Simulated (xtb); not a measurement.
# CH4GeOSe (SMILES O=[CH][GeH2][SeH]): GFN1-xTB

What is the vertical singlet–triplet gap of CH4GeOSe at GFN1-xTB? 

Program for the calculation: xtb 6.7.1.

8 further runs of the same task are left out: 1 that didn't finish, 7 set aside as unsound or not needed.

## (1) The system as given

The species is CH4GeOSe (8 atoms), meant as a singlet with charge 0. As SMILES, `O=[CH][GeH2][SeH]`. Geometry: optimised at GFN2-xTB. This is one conformer, not always the lowest.

Bond lengths: O1–C2 1.194 Å, C2–Ge3 2.016 Å, Ge3–Se4 2.334 Å, C2–H5 1.108 Å, Ge3–H6 1.513 Å, Ge3–H7 1.513 Å, Se4–H8 1.441 Å. Angles: O1–C2–Ge3 122.4°, C2–Ge3–Se4 110.6°, O1–C2–H5 121.1°, Ge3–C2–H5 116.4°, C2–Ge3–H6 110.4°, C2–Ge3–H7 111.4°, Se4–Ge3–H6 110.8°, Se4–Ge3–H7 104.7°, Ge3–Se4–H8 93.9°, H6–Ge3–H7 108.7°.

## (2) Energy and forces at GFN1-xTB

File xcontrol:

```
$chrg 0
$spin 0
$end
```

File input.xyz:

```xyz
8
CH4GeOSe
O     -1.261010     1.145430    -1.504620
C     -0.225190     0.595930    -1.277250
Ge     0.444180     0.283390     0.598260
Se     0.241520    -1.968480     1.177050
H      0.405790     0.201950    -2.098240
H     -0.302840     1.160410     1.579030
H      1.923540     0.578990     0.713680
H     -1.133800    -2.054820     0.756290
```

Run with:

```console
$ xtb input.xyz --json --input xcontrol --gfn 1 --grad > xtb.out 2> xtb.err
```

Output:

```text
* xtb version 6.7.1
[...]
          :  # basis functions                  36          :
[...]
          :  # electrons                        24          :
[...]
          :  Hamiltonian                  GFN1-xTB          :
[...]
          :  net charge                          0          :
          :  unpaired electrons                  0          :
[...]
   *** convergence criteria satisfied after 12 iterations ***
[...]
         ::                     SUMMARY                     ::
         :::::::::::::::::::::::::::::::::::::::::::::::::::::
         :: total energy             -13.987545987718 Eh    ::
         :: gradient norm              0.028743314587 Eh/a0 ::
         :: HOMO-LUMO gap              3.024347891746 eV    ::
         ::.................................................::
         :: SCC energy               -14.073215249337 Eh    ::
         :: -> electrostatic           0.049771508833 Eh    ::
         :: repulsion energy           0.088424421224 Eh    ::
         :: dispersion energy         -0.002755159605 Eh    ::
         :: halogen bond corr.         0.000000000000 Eh    ::
         :: add. restraining           0.000000000000 Eh    ::
         :: total charge               0.000000000000 e     ::
         :::::::::::::::::::::::::::::::::::::::::::::::::::::
[...]
        12        2.0000           -0.4157130             -11.3121 (HOMO)
        13                         -0.3045702              -8.2878 (LUMO)
[...]
     #   Z sym  total        # sym  WBO       # sym  WBO       # sym  WBO
 ---------------------------------------------------------------------------
     1   8      2.104 --     2      1.876     3      0.144
     2   6      3.752 --     1      1.876     5      0.934     3      0.845
     3  32      4.257 --     4      1.352     7      0.920     6      0.912
                             2      0.845     1      0.144
     4  34      2.398 --     3      1.352     8      0.939
     5   1      1.018 --     2      0.934
     6   1      0.998 --     3      0.912
     7   1      0.996 --     3      0.920
     8   1      0.997 --     4      0.939
 ---------------------------------------------------------------------------
[...]
          | TOTAL ENERGY              -13.987545987718 Eh   |
          | GRADIENT NORM               0.028743314587 Eh/α |
          | HOMO-LUMO GAP               3.024347891746 eV   |
           -------------------------------------------------
[...]
```

Standard error:

```text
normal termination of xtb
```

It took 0.03 s on 1 thread of Arm Neoverse N1, shared host.

## (3) The triplet: a single-point energy at GFN1-xTB

File input.inp:

```
$chrg 0
$spin 2
$scc
   guess=sad
$end
```

File geo.gen:

```
8 C
 O C Ge Se H
   1  1     -1.26101000      1.14543000     -1.50462000
   2  2     -0.22519000      0.59593000     -1.27725000
   3  3      0.44418000      0.28339000      0.59826000
   4  4      0.24152000     -1.96848000      1.17705000
   5  5      0.40579000      0.20195000     -2.09824000
   6  5     -0.30284000      1.16041000      1.57903000
   7  5      1.92354000      0.57899000      0.71368000
   8  5     -1.13380000     -2.05482000      0.75629000
```

Run with:

```console
$ xtb --input input.inp --pop --gfn 1 -- geo.gen > geo.out
```

Output:

```text
* xtb version 6.7.1
[...]
          :  # basis functions                  36          :
[...]
          :  # electrons                        24          :
[...]
          :  Hamiltonian                  GFN1-xTB          :
[...]
          :  net charge                          0          :
          :  unpaired electrons                  2          :
[...]
   *** convergence criteria satisfied after 15 iterations ***
[...]
         ::                     SUMMARY                     ::
         :::::::::::::::::::::::::::::::::::::::::::::::::::::
         :: total energy             -13.869148278056 Eh    ::
         :: gradient norm              0.147891474666 Eh/a0 ::
         :: HOMO-LUMO gap              1.871048905039 eV    ::
         ::.................................................::
         :: SCC energy               -13.954817539675 Eh    ::
         :: -> electrostatic           0.048306740497 Eh    ::
         :: repulsion energy           0.088424421224 Eh    ::
         :: dispersion energy         -0.002755159605 Eh    ::
         :: halogen bond corr.         0.000000000000 Eh    ::
         :: add. restraining           0.000000000000 Eh    ::
         :: total charge               0.000000000000 e     ::
         :::::::::::::::::::::::::::::::::::::::::::::::::::::
[...]
        13        1.0000           -0.2752036              -7.4887 (HOMO)
        14                         -0.2064438              -5.6176 (LUMO)
[...]
     #   Z sym  total        # sym  WBO       # sym  WBO       # sym  WBO
 ---------------------------------------------------------------------------
     1   8      2.058 --     2      1.742     3      0.185
     2   6      3.534 --     1      1.742     5      0.879     3      0.806
     3  32      4.183 --     4      1.275     7      0.910     6      0.901
                             2      0.806     1      0.185
     4  34      2.425 --     3      1.275     8      0.942
     5   1      0.997 --     2      0.879
     6   1      0.999 --     3      0.901
     7   1      0.998 --     3      0.910
     8   1      1.006 --     4      0.942
 ---------------------------------------------------------------------------
[...]
          | TOTAL ENERGY              -13.869148278056 Eh   |
          | GRADIENT NORM               0.147891474666 Eh/α |
          | HOMO-LUMO GAP               1.871048905039 eV   |
           -------------------------------------------------
[...]
```

Standard error:

```text
normal termination of xtb
```

Run time: 0.035 s. Hardware: 1 thread of Arm Neoverse N1, shared host.

## (4) What came out

At GFN1-xTB:

| quantity | value |
| --- | --- |
| singlet: total energy | -13.98755 Eh |
| singlet: dipole moment | 2.80 D |
| singlet: HOMO energy | -11.31 eV |
| singlet: LUMO energy | -8.29 eV |
| singlet: HOMO–LUMO gap | 3.02 eV |
| singlet: dispersion energy | -7.23 kJ/mol |
| singlet: largest force on an atom | 0.816 eV/Å |
| triplet: total energy | -13.86915 Eh |
| triplet: dipole moment | 3.77 D |
| triplet: HOMO energy (partly filled) | -7.49 eV |
| triplet: LUMO energy | -5.62 eV |
| triplet: dispersion energy | -7.23 kJ/mol |
| vertical energy of the triplet above the singlet | 3.222 eV |

The method runs without spin polarisation, so open shells lack the exchange term that lowers high spin: such gaps come out too high and can have the wrong sign. The largest force (singlet) is 0.82 eV/Å: the shape isn't a stationary point for this species at this level. At this shape the triplet lies 3.22 eV (74 kcal/mol) above the singlet. Mulliken charges (singlet) run from -0.43 on O1 to +0.33 on C2. Mulliken charges (triplet) run from -0.44 on O1 to +0.19 on C2.
